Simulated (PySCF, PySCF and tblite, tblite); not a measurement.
# C₆H₁₀F₂: a scan of pseudorotation, part 3 of 4

PySCF and tblite. Atoms count from 0.

### 13 Shieldings, coordinate held at 323.8: PBE0/pcSseg-1 in chloroform

Job settings and geometry (Å):

```
{"job": {"kind": "nmr", "xc": "PBE0", "basis": "pcSseg-1", "solvent": "chloroform", "every": 2, "pop": false}, "charge": 0, "multiplicity": 1}
C      2.099047    -0.297627     0.220846
C      0.779747     0.394659    -0.090530
C      0.022367    -0.262214    -1.255316
C     -1.437390     0.107349    -1.015104
C     -1.568861    -0.018806     0.498143
F     -1.919859    -1.293010     0.846951
F     -2.576607     0.755678     0.995205
C     -0.209107     0.356480     1.091283
H      2.753761    -0.266676    -0.646936
H      2.602331     0.194975     1.049470
H      1.929165    -1.338210     0.488163
H      0.983281     1.438269    -0.349349
H      0.134878    -1.346380    -1.200726
H      0.383541     0.076441    -2.224040
H     -1.636261     1.143309    -1.290862
H     -2.143545    -0.542916    -1.528400
H     -0.288769     1.316469     1.599005
H      0.078699    -0.396220     1.825749
```

What it wrote:

```text
coarse grid: 14888 points
cycle   1  E = -433.6855237385  dE =  9.899e-01  |g| = 7.366e-01  |ddm| = 3.618e+00
cycle   2  E = -433.6238536501  dE =  6.167e-02  |g| = 9.930e-01  |ddm| = 1.001e+00
cycle   3  E = -433.7847482338  dE = -1.609e-01  |g| = 7.239e-02  |ddm| = 5.663e-01
cycle   4  E = -433.7856481984  dE = -9.000e-04  |g| = 3.438e-02  |ddm| = 7.413e-02
cycle   5  E = -433.7859015831  dE = -2.534e-04  |g| = 4.577e-03  |ddm| = 2.841e-02
cycle   6  E = -433.7859055735  dE = -3.990e-06  |g| = 1.797e-03  |ddm| = 5.217e-03
final grid: 144176 points
cycle   7  E = -433.8495699719  dE = -6.163e-05  |g| = 9.741e-03  |ddm| = 3.403e-02
cycle   8  E = -433.8495554558  dE =  1.452e-05  |g| = 1.312e-02  |ddm| = 1.805e-02
cycle   9  E = -433.8495923329  dE = -3.688e-05  |g| = 9.868e-04  |ddm| = 1.001e-02
cycle  10  E = -433.8495924864  dE = -1.535e-07  |g| = 3.118e-04  |ddm| = 8.025e-04
cycle  11  E = -433.8495925026  dE = -1.619e-08  |g| = 5.910e-05  |ddm| = 2.252e-04
cycle  12  E = -433.8495925033  dE = -6.909e-10  |g| = 1.950e-05  |ddm| = 6.094e-05
converged SCF energy = -433.8495925033

GIAO shielding tensors (ppm)
atom      isotropic    diamagn.    paramagn.     s11        s22        s33       span
  0 C      163.647     245.638     -81.991    147.995    157.003    185.944     37.950
  1 C      151.736     247.361     -95.625    128.400    159.618    167.189     38.789
  2 C      151.200     248.503     -97.302    126.474    151.194    175.933     49.459
  3 C      145.163     250.814    -105.651    122.537    144.310    168.642     46.105
  4 C       46.351     245.468    -199.116     35.148     49.631     54.275     19.127
  5 F      281.416     475.434    -194.017    207.376    286.134    350.738    143.362
  6 F      287.780     472.125    -184.345    174.730    327.216    361.394    186.664
  7 C      139.284     249.977    -110.693    114.569    133.825    169.458     54.889
  8 H       30.482      28.889       1.593     25.834     27.924     37.687     11.852
  9 H       30.329      28.888       1.441     25.716     27.686     37.587     11.871
 10 H       30.932      29.994       0.938     27.016     29.667     36.114      9.098
 11 H       29.406      32.114      -2.708     26.124     27.268     34.827      8.703
 12 H       30.284      31.726      -1.442     26.288     29.658     34.907      8.618
 13 H       29.730      30.693      -0.963     25.399     27.502     36.290     10.891
 14 H       29.555      30.500      -0.946     25.669     28.100     34.896      9.227
 15 H       29.470      29.276       0.194     25.798     27.309     35.302      9.505
 16 H       29.103      30.670      -1.567     24.977     28.383     33.950      8.973
 17 H       29.823      31.111      -1.289     25.682     30.273     33.513      7.831
```

Wall time 26 s (1 thread of Intel Xeon at 2.80GHz, shared host); peak memory 0.96 GiB.

Key values: HOMO -8.82 eV, LUMO 1.42 eV; dipole 2.99 D.

### 14 Couplings, coordinate held at 359.9: B3LYP/pcJ-1+6-31G*

Job settings and geometry (Å):

```
{"job": {"kind": "j", "xc": "B3LYP", "basis": {"default": "6-31G*", "H": "pcJ-1", "F": "pcJ-1"}, "nuclei": ["H", "F"], "every": 4, "pop": false}, "charge": 0, "multiplicity": 1}
C      1.961210    -0.496141     0.274194
C      0.823798     0.447896    -0.099020
C      0.039263    -0.072539    -1.325599
C     -1.444224     0.044438    -0.978144
C     -1.464794    -0.117912     0.534555
F     -1.471061    -1.437921     0.886129
F     -2.599605     0.388687     1.096901
C     -0.207815     0.580869     1.037952
H      2.648054    -0.608481    -0.561547
H      2.517471    -0.107566     1.123906
H      1.567793    -1.475896     0.535333
H      1.247060     1.431382    -0.319606
H      0.287439    -1.121268    -1.493366
H      0.283549     0.481381    -2.229723
H     -1.836042     1.035038    -1.210516
H     -2.060769    -0.705898    -1.469693
H     -0.461047     1.621739     1.236119
H      0.136388     0.126017     1.965328
```

What it wrote:

```text
coarse grid: 14888 points
cycle   1  E = -434.2850952439  dE =  9.258e-01  |g| = 8.019e-01  |ddm| = 3.440e+00
cycle   2  E = -434.1912620838  dE =  9.383e-02  |g| = 1.137e+00  |ddm| = 1.200e+00
cycle   3  E = -434.4035243046  dE = -2.123e-01  |g| = 9.144e-02  |ddm| = 6.904e-01
cycle   4  E = -434.4049495467  dE = -1.425e-03  |g| = 4.342e-02  |ddm| = 1.015e-01
cycle   5  E = -434.4053526364  dE = -4.031e-04  |g| = 5.863e-03  |ddm| = 3.936e-02
cycle   6  E = -434.4053591412  dE = -6.505e-06  |g| = 2.390e-03  |ddm| = 7.656e-03
final grid: 144176 points
cycle   7  E = -434.3771873811  dE = -1.170e-04  |g| = 1.005e-02  |ddm| = 3.207e-02
cycle   8  E = -434.3771660550  dE =  2.133e-05  |g| = 1.450e-02  |ddm| = 1.926e-02
cycle   9  E = -434.3772089321  dE = -4.288e-05  |g| = 9.970e-04  |ddm| = 1.168e-02
cycle  10  E = -434.3772090755  dE = -1.433e-07  |g| = 3.986e-04  |ddm| = 8.826e-04
cycle  11  E = -434.3772091062  dE = -3.071e-08  |g| = 5.634e-05  |ddm| = 3.355e-04
cycle  12  E = -434.3772091068  dE = -6.343e-10  |g| = 1.914e-05  |ddm| = 6.579e-05
converged SCF energy = -434.3772091068

Indirect spin-spin couplings (Hz)
  i      j    bonds     total        FC       PSO       DSO        SD
  5 F    6 F    2    212.615    58.062    78.330    -0.231    76.454
  5 F   10 H    5      1.825     1.555    -1.008     1.268     0.010
  5 F   11 H    4      1.659     1.696     1.549    -1.505    -0.081
  5 F   12 H    4      0.713     0.241    -0.124     0.704    -0.108
  5 F   13 H    4     -0.774    -0.657     1.449    -1.430    -0.136
  5 F   14 H    3     25.824    27.493     0.334    -1.890    -0.113
  5 F   15 H    3     13.803    13.962    -0.096     0.487    -0.550
  5 F   16 H    3     26.018    27.473     0.475    -1.795    -0.135
  5 F   17 H    3     19.651    20.034    -0.439     0.720    -0.664
  6 F    8 H    5      2.832     3.242     0.745    -1.187     0.032
  6 F   11 H    4      0.572     0.912     0.820    -1.038    -0.122
  6 F   12 H    4     -1.283    -0.325     0.463    -1.408    -0.014
  6 F   13 H    4      0.945     1.392     0.856    -1.304     0.001
  6 F   14 H    3      8.141     7.529     0.774     0.510    -0.673
  6 F   15 H    3     -1.697    -1.362     0.234    -0.491    -0.078
  6 F   16 H    3     10.810    10.597     0.339     0.655    -0.780
  6 F   17 H    3     -1.957    -1.522     0.214    -0.569    -0.081
  8 H    9 H    2    -13.871   -13.378     2.055    -2.547         -
  8 H   10 H    2    -13.420   -12.954     1.941    -2.407         -
  8 H   11 H    3      3.653     3.720     0.228    -0.295         -
  8 H   13 H    4     -0.278    -0.299    -0.126     0.148         -
  8 H   14 H    5     -0.286     0.027     0.791    -1.104         -
  8 H   15 H    5     -0.289    -0.028     0.658    -0.919         -
  8 H   16 H    4      0.254     0.718     1.107    -1.570         -
  8 H   17 H    4      0.307     0.756     0.981    -1.429         -
  9 H   10 H    2    -13.223   -12.759     1.934    -2.397         -
  9 H   11 H    3      4.191     4.222     0.145    -0.177         -
  9 H   12 H    4      0.271     0.723     1.006    -1.458         -
  9 H   13 H    4     -0.663    -0.208     1.047    -1.501         -
  9 H   14 H    5     -0.335     0.012     0.874    -1.221         -
  9 H   16 H    4     -0.528    -0.345     0.322    -0.506         -
  9 H   17 H    4      0.204    -0.213    -1.053     1.471         -
 10 H   11 H    3     13.609    14.497     1.777    -2.665         -
 10 H   13 H    4     -0.579    -0.158     0.898    -1.318         -
 10 H   14 H    5     -0.269     0.115     0.889    -1.273         -
 10 H   15 H    5     -0.169    -0.026     0.301    -0.444         -
 10 H   16 H    4     -0.733    -0.246     1.034    -1.521         -
 11 H   12 H    3      6.936     7.638     1.418    -2.120         -
 11 H   13 H    3     10.584    10.308    -0.412     0.688         -
 11 H   14 H    4     -0.310    -0.289    -0.072     0.051         -
 11 H   15 H    4     -1.314    -0.768     1.232    -1.778         -
 11 H   16 H    3     13.119    12.807    -0.611     0.923         -
 11 H   17 H    3      2.046     2.551     0.993    -1.498         -
 12 H   13 H    2    -13.904   -13.611     1.646    -1.938         -
 12 H   14 H    3     13.455    14.268     1.576    -2.389         -
 12 H   15 H    3      9.266     9.084    -0.389     0.571         -
 12 H   16 H    4     -1.186    -0.586     1.314    -1.914         -
 12 H   17 H    4     -0.362    -0.033     0.658    -0.987         -
 13 H   14 H    3     10.800    10.681    -0.209     0.328         -
 13 H   15 H    3      0.347     0.709     0.697    -1.059         -
 13 H   16 H    4     -0.335    -0.019     0.635    -0.950         -
 13 H   17 H    4     -1.189    -0.600     1.343    -1.931         -
 14 H   15 H    2    -14.337   -14.031     1.548    -1.854         -
 14 H   16 H    4      1.647     1.450    -0.601     0.798         -
 14 H   17 H    4     -0.177     0.406     1.255    -1.838         -
 15 H   16 H    4     -0.451     0.130     1.271    -1.851         -
 15 H   17 H    4      2.058     2.621     1.365    -1.928         -
 16 H   17 H    2    -15.623   -15.384     1.422    -1.660         -
```

Wall time 47 s (1 thread of Intel Xeon at 2.80GHz, shared host); peak memory 1.1 GiB.

In short: HOMO -8.50 eV, LUMO 0.96 eV; dipole 2.62 D.

### 15 Couplings, coordinate held at 72.2: B3LYP/pcJ-1+6-31G*

Job settings and geometry (Å):

```
{"job": {"kind": "j", "xc": "B3LYP", "basis": {"default": "6-31G*", "H": "pcJ-1", "F": "pcJ-1"}, "nuclei": ["H", "F"], "every": 4, "pop": false}, "charge": 0, "multiplicity": 1}
C      1.697071    -0.762716     0.261513
C      0.893680     0.487363    -0.086845
C      0.061547     0.289303    -1.366155
C     -1.303429    -0.253230    -0.916107
C     -1.344557    -0.084637     0.604345
F     -1.296353    -1.294639     1.236311
F     -2.526656     0.457859     1.022334
C     -0.157519     0.791858     0.984020
H      2.403226    -0.990438    -0.533640
H      2.257512    -0.609768     1.180804
H      1.040997    -1.617807     0.398689
H      1.582699     1.327836    -0.199659
H      0.555709    -0.390526    -2.057336
H     -0.069188     1.246949    -1.871517
H     -2.132002     0.296009    -1.360088
H     -1.425367    -1.308499    -1.159552
H     -0.482481     1.831344     0.933152
H      0.184432     0.574423     1.994305
```

What it wrote:

```text
coarse grid: 14888 points
cycle   1  E = -434.2828670163  dE =  9.280e-01  |g| = 8.054e-01  |ddm| = 3.439e+00
cycle   2  E = -434.1876668515  dE =  9.520e-02  |g| = 1.143e+00  |ddm| = 1.197e+00
cycle   3  E = -434.4024894683  dE = -2.148e-01  |g| = 8.911e-02  |ddm| = 6.851e-01
cycle   4  E = -434.4037998694  dE = -1.310e-03  |g| = 4.473e-02  |ddm| = 1.003e-01
cycle   5  E = -434.4042305058  dE = -4.306e-04  |g| = 5.856e-03  |ddm| = 4.060e-02
cycle   6  E = -434.4042370626  dE = -6.557e-06  |g| = 2.308e-03  |ddm| = 7.510e-03
final grid: 144176 points
cycle   7  E = -434.3765935007  dE = -1.162e-04  |g| = 9.910e-03  |ddm| = 3.233e-02
cycle   8  E = -434.3765716024  dE =  2.190e-05  |g| = 1.443e-02  |ddm| = 1.930e-02
cycle   9  E = -434.3766148618  dE = -4.326e-05  |g| = 9.764e-04  |ddm| = 1.167e-02
cycle  10  E = -434.3766149944  dE = -1.326e-07  |g| = 4.086e-04  |ddm| = 8.633e-04
cycle  11  E = -434.3766150260  dE = -3.161e-08  |g| = 5.422e-05  |ddm| = 3.319e-04
cycle  12  E = -434.3766150266  dE = -5.926e-10  |g| = 1.627e-05  |ddm| = 6.295e-05
converged SCF energy = -434.3766150266

Indirect spin-spin couplings (Hz)
  i      j    bonds     total        FC       PSO       DSO        SD
  5 F    6 F    2    217.161    64.653    76.155    -0.193    76.545
  5 F    8 H    5      1.503     1.536     0.685    -0.734     0.017
  5 F   10 H    5      5.799     5.503    -1.953     2.049     0.199
  5 F   11 H    4      1.494     1.604     1.423    -1.459    -0.074
  5 F   12 H    4     -0.516    -0.415     0.808    -0.714    -0.195
  5 F   13 H    4      1.382     1.815     1.075    -1.516     0.008
  5 F   14 H    3     14.304    15.327     0.608    -1.497    -0.134
  5 F   15 H    3     24.508    25.373    -0.902     0.961    -0.923
  5 F   16 H    3     23.414    25.083     0.266    -1.787    -0.149
  5 F   17 H    3     15.965    16.370    -0.476     0.684    -0.613
  6 F    8 H    5      1.880     2.308     0.814    -1.280     0.039
  6 F   11 H    4      1.586     1.918     0.915    -1.238    -0.008
  6 F   12 H    4      1.653     2.044     0.962    -1.478     0.125
  6 F   13 H    4     -0.577    -0.625     0.882    -0.630    -0.203
  6 F   14 H    3     17.722    18.235    -0.456     0.815    -0.872
  6 F   15 H    3      1.861     2.496     0.491    -1.050    -0.076
  6 F   16 H    3     13.246    12.901     0.433     0.695    -0.782
  6 F   17 H    3     -1.960    -1.558     0.262    -0.574    -0.091
  8 H    9 H    2    -13.884   -13.414     2.003    -2.473         -
  8 H   10 H    2    -13.554   -13.134     1.822    -2.243         -
  8 H   11 H    3      3.984     4.045     0.201    -0.261         -
  8 H   12 H    4      0.217    -0.269    -1.165     1.651         -
  8 H   13 H    4     -0.471    -0.157     0.664    -0.978         -
  8 H   14 H    5     -0.262     0.119     0.912    -1.292         -
  8 H   16 H    4      1.558     2.047     1.191    -1.679         -
  9 H   10 H    2    -14.012   -13.603     1.769    -2.178         -
  9 H   11 H    3      3.959     4.004     0.155    -0.200         -
  9 H   12 H    4      0.241     0.698     1.016    -1.473         -
  9 H   13 H    4      1.508     1.990     1.186    -1.668         -
  9 H   14 H    5     -0.611    -0.159     1.103    -1.556         -
  9 H   15 H    5     -0.197     0.129     0.732    -1.058         -
  9 H   16 H    4     -0.655    -0.306     0.734    -1.083         -
  9 H   17 H    4      0.239    -0.235    -1.204     1.678         -
 10 H   11 H    3     15.051    15.931     1.722    -2.603         -
 10 H   13 H    4     -0.847    -0.316     1.119    -1.650         -
 10 H   14 H    5     -0.372    -0.004     0.795    -1.163         -
 10 H   15 H    5      0.656     0.277    -1.120     1.499         -
 10 H   16 H    4     -0.880    -0.340     1.128    -1.667         -
 11 H   12 H    3      0.233     0.576     0.745    -1.088         -
 11 H   13 H    3      8.750     8.514    -0.350     0.586         -
 11 H   15 H    4     -1.240    -0.667     1.277    -1.850         -
 11 H   16 H    3      8.425     8.255    -0.297     0.467         -
 11 H   17 H    3      0.273     0.548     0.562    -0.837         -
 12 H   13 H    2    -13.878   -13.571     1.707    -2.014         -
 12 H   14 H    3      2.347     2.873     1.003    -1.529         -
 12 H   15 H    3     12.024    11.792    -0.476     0.708         -
 12 H   16 H    4     -0.960    -0.404     1.213    -1.769         -
 12 H   17 H    4      1.178     1.721     1.254    -1.797         -
 13 H   14 H    3     14.407    14.156    -0.504     0.755         -
 13 H   15 H    3      8.103     8.816     1.372    -2.084         -
 13 H   17 H    4     -1.129    -0.584     1.198    -1.744         -
 14 H   15 H    2    -16.708   -16.436     1.474    -1.745         -
 14 H   16 H    4      0.897     0.958     0.002    -0.063         -
 14 H   17 H    4     -1.050    -0.444     1.367    -1.973         -
 15 H   16 H    4     -0.328     0.293     1.336    -1.956         -
 15 H   17 H    4      1.322     1.828     1.198    -1.703         -
 16 H   17 H    2    -14.683   -14.416     1.446    -1.712         -
```

Wall time 48 s (1 thread of Intel Xeon at 2.80GHz, shared host); peak memory 1.1 GiB.

In short: HOMO -8.54 eV, LUMO 0.97 eV; dipole 2.59 D.

### 16 Couplings, coordinate held at 143.9: B3LYP/pcJ-1+6-31G*

Job settings and geometry (Å):

```
{"job": {"kind": "j", "xc": "B3LYP", "basis": {"default": "6-31G*", "H": "pcJ-1", "F": "pcJ-1"}, "nuclei": ["H", "F"], "every": 4, "pop": false}, "charge": 0, "multiplicity": 1}
C      1.824938    -0.683301     0.113590
C      0.859645     0.483701    -0.078513
C     -0.019685     0.289496    -1.325872
C     -1.244606    -0.469986    -0.825526
C     -1.497566     0.153887     0.541253
F     -2.142681    -0.702033     1.386439
F     -2.342738     1.223220     0.434864
C     -0.136740     0.585545     1.092526
H      2.502489    -0.758051    -0.733727
H      2.420568    -0.538757     1.011863
H      1.283299    -1.621236     0.207877
H      1.442395     1.403428    -0.164471
H      0.503909    -0.246689    -2.114507
H     -0.332259     1.259591    -1.714952
H     -2.114162    -0.365181    -1.472053
H     -1.030590    -1.529539    -0.685691
H     -0.215043     1.602089     1.477182
H      0.138952    -0.071361     1.916616
```

What it wrote:

```text
coarse grid: 14888 points
cycle   1  E = -434.2811977523  dE =  9.275e-01  |g| = 8.065e-01  |ddm| = 3.441e+00
cycle   2  E = -434.1841943778  dE =  9.700e-02  |g| = 1.148e+00  |ddm| = 1.206e+00
cycle   3  E = -434.4010297467  dE = -2.168e-01  |g| = 8.878e-02  |ddm| = 6.946e-01
cycle   4  E = -434.4023546587  dE = -1.325e-03  |g| = 4.414e-02  |ddm| = 1.008e-01
cycle   5  E = -434.4027757164  dE = -4.211e-04  |g| = 6.388e-03  |ddm| = 4.130e-02
cycle   6  E = -434.4027841061  dE = -8.390e-06  |g| = 2.338e-03  |ddm| = 8.693e-03
final grid: 144176 points
cycle   7  E = -434.3769463785  dE = -1.166e-04  |g| = 1.013e-02  |ddm| = 3.058e-02
cycle   8  E = -434.3769242642  dE =  2.211e-05  |g| = 1.469e-02  |ddm| = 1.947e-02
cycle   9  E = -434.3769683367  dE = -4.407e-05  |g| = 9.747e-04  |ddm| = 1.185e-02
cycle  10  E = -434.3769684708  dE = -1.341e-07  |g| = 4.243e-04  |ddm| = 9.125e-04
cycle  11  E = -434.3769685059  dE = -3.509e-08  |g| = 5.896e-05  |ddm| = 3.575e-04
cycle  12  E = -434.3769685066  dE = -7.250e-10  |g| = 1.620e-05  |ddm| = 7.237e-05
converged SCF energy = -434.3769685066

Indirect spin-spin couplings (Hz)
  i      j    bonds     total        FC       PSO       DSO        SD
  5 F    6 F    2    217.045    60.724    79.206    -0.240    77.355
  5 F    8 H    5      0.808     0.897     0.927    -0.965    -0.052
  5 F   10 H    5      0.785     0.270     0.295     0.355    -0.135
  5 F   11 H    4      1.527     1.950     0.908    -1.476     0.145
  5 F   12 H    4      1.289     1.678     0.925    -1.327     0.012
  5 F   13 H    4     -1.718    -0.743     0.444    -1.439     0.021
  5 F   14 H    3     -1.965    -1.624     0.334    -0.603    -0.072
  5 F   15 H    3     10.704    10.307     0.454     0.648    -0.705
  5 F   16 H    3      0.946     1.546     0.470    -1.009    -0.062
  5 F   17 H    3     15.969    16.455    -0.519     0.884    -0.850
  6 F    8 H    5      1.506     1.702     0.920    -1.104    -0.012
  6 F   11 H    4     -0.199    -0.305     0.888    -0.588    -0.194
  6 F   12 H    4     -0.676    -0.571     1.369    -1.361    -0.113
  6 F   13 H    4      0.641     0.030    -0.016     0.727    -0.101
  6 F   14 H    3     16.058    16.393    -0.266     0.590    -0.659
  6 F   15 H    3     23.415    25.073     0.308    -1.816    -0.149
  6 F   16 H    3     26.225    26.986    -0.738     0.917    -0.939
  6 F   17 H    3     15.478    16.500     0.619    -1.497    -0.144
  8 H    9 H    2    -13.950   -13.467     2.046    -2.528         -
  8 H   10 H    2    -13.255   -12.801     1.938    -2.392         -
  8 H   11 H    3      3.681     3.730     0.196    -0.244         -
  8 H   12 H    4      0.271    -0.202    -1.116     1.589         -
  8 H   13 H    4     -0.432    -0.109     0.679    -1.002         -
  8 H   14 H    5     -0.200     0.135     0.786    -1.121         -
  8 H   16 H    4      0.476     0.939     1.100    -1.562         -
  8 H   17 H    4      0.553     0.998     0.980    -1.425         -
  9 H   10 H    2    -13.628   -13.188     1.934    -2.374         -
  9 H   11 H    3      4.282     4.329     0.184    -0.231         -
  9 H   13 H    4      1.239     1.722     1.179    -1.662         -
  9 H   14 H    5     -0.496    -0.048     1.066    -1.514         -
  9 H   15 H    5     -0.261    -0.033     0.460    -0.687         -
  9 H   16 H    4     -0.537    -0.359     0.308    -0.485         -
 10 H   11 H    3     14.586    15.476     1.784    -2.674         -
 10 H   12 H    4     -0.152    -0.266    -0.345     0.459         -
 10 H   13 H    4     -0.944    -0.413     1.135    -1.666         -
 10 H   14 H    5     -0.331    -0.064     0.582    -0.849         -
 10 H   15 H    5      0.750     0.015    -1.921     2.656         -
 10 H   16 H    4     -0.674    -0.186     1.032    -1.521         -
 11 H   12 H    3      0.231     0.557     0.714    -1.039         -
 11 H   13 H    3      9.175     8.951    -0.396     0.621         -
 11 H   15 H    4     -1.211    -0.631     1.232    -1.812         -
 11 H   16 H    3     10.721    10.434    -0.563     0.850         -
 11 H   17 H    3      1.975     2.486     1.009    -1.520         -
 12 H   13 H    2    -13.389   -13.072     1.676    -1.993         -
 12 H   14 H    3      0.332     0.621     0.551    -0.841         -
 12 H   15 H    3      8.428     8.348    -0.148     0.228         -
 12 H   16 H    4     -1.311    -0.746     1.269    -1.834         -
 12 H   17 H    4      0.946     1.440     1.094    -1.588         -
 13 H   14 H    3      8.182     8.071    -0.232     0.343         -
 13 H   15 H    3     14.742    15.591     1.646    -2.494         -
 13 H   16 H    4     -0.254    -0.212    -0.043     0.001         -
 13 H   17 H    4     -1.151    -0.563     1.282    -1.871         -
 14 H   15 H    2    -14.514   -14.230     1.504    -1.788         -
 14 H   16 H    4      1.322     1.830     1.218    -1.726         -
 14 H   17 H    4     -1.032    -0.429     1.359    -1.962         -
 15 H   16 H    4     -0.375     0.247     1.330    -1.952         -
 15 H   17 H    4      0.922     0.966    -0.055     0.011         -
 16 H   17 H    2    -16.646   -16.410     1.388    -1.624         -
```

Wall time 48 s (1 thread of Intel Xeon at 2.80GHz, shared host); peak memory 1.1 GiB.

This run: HOMO -8.57 eV, LUMO 1.07 eV; dipole 2.64 D.

(Part 3 of 4 ends here.)
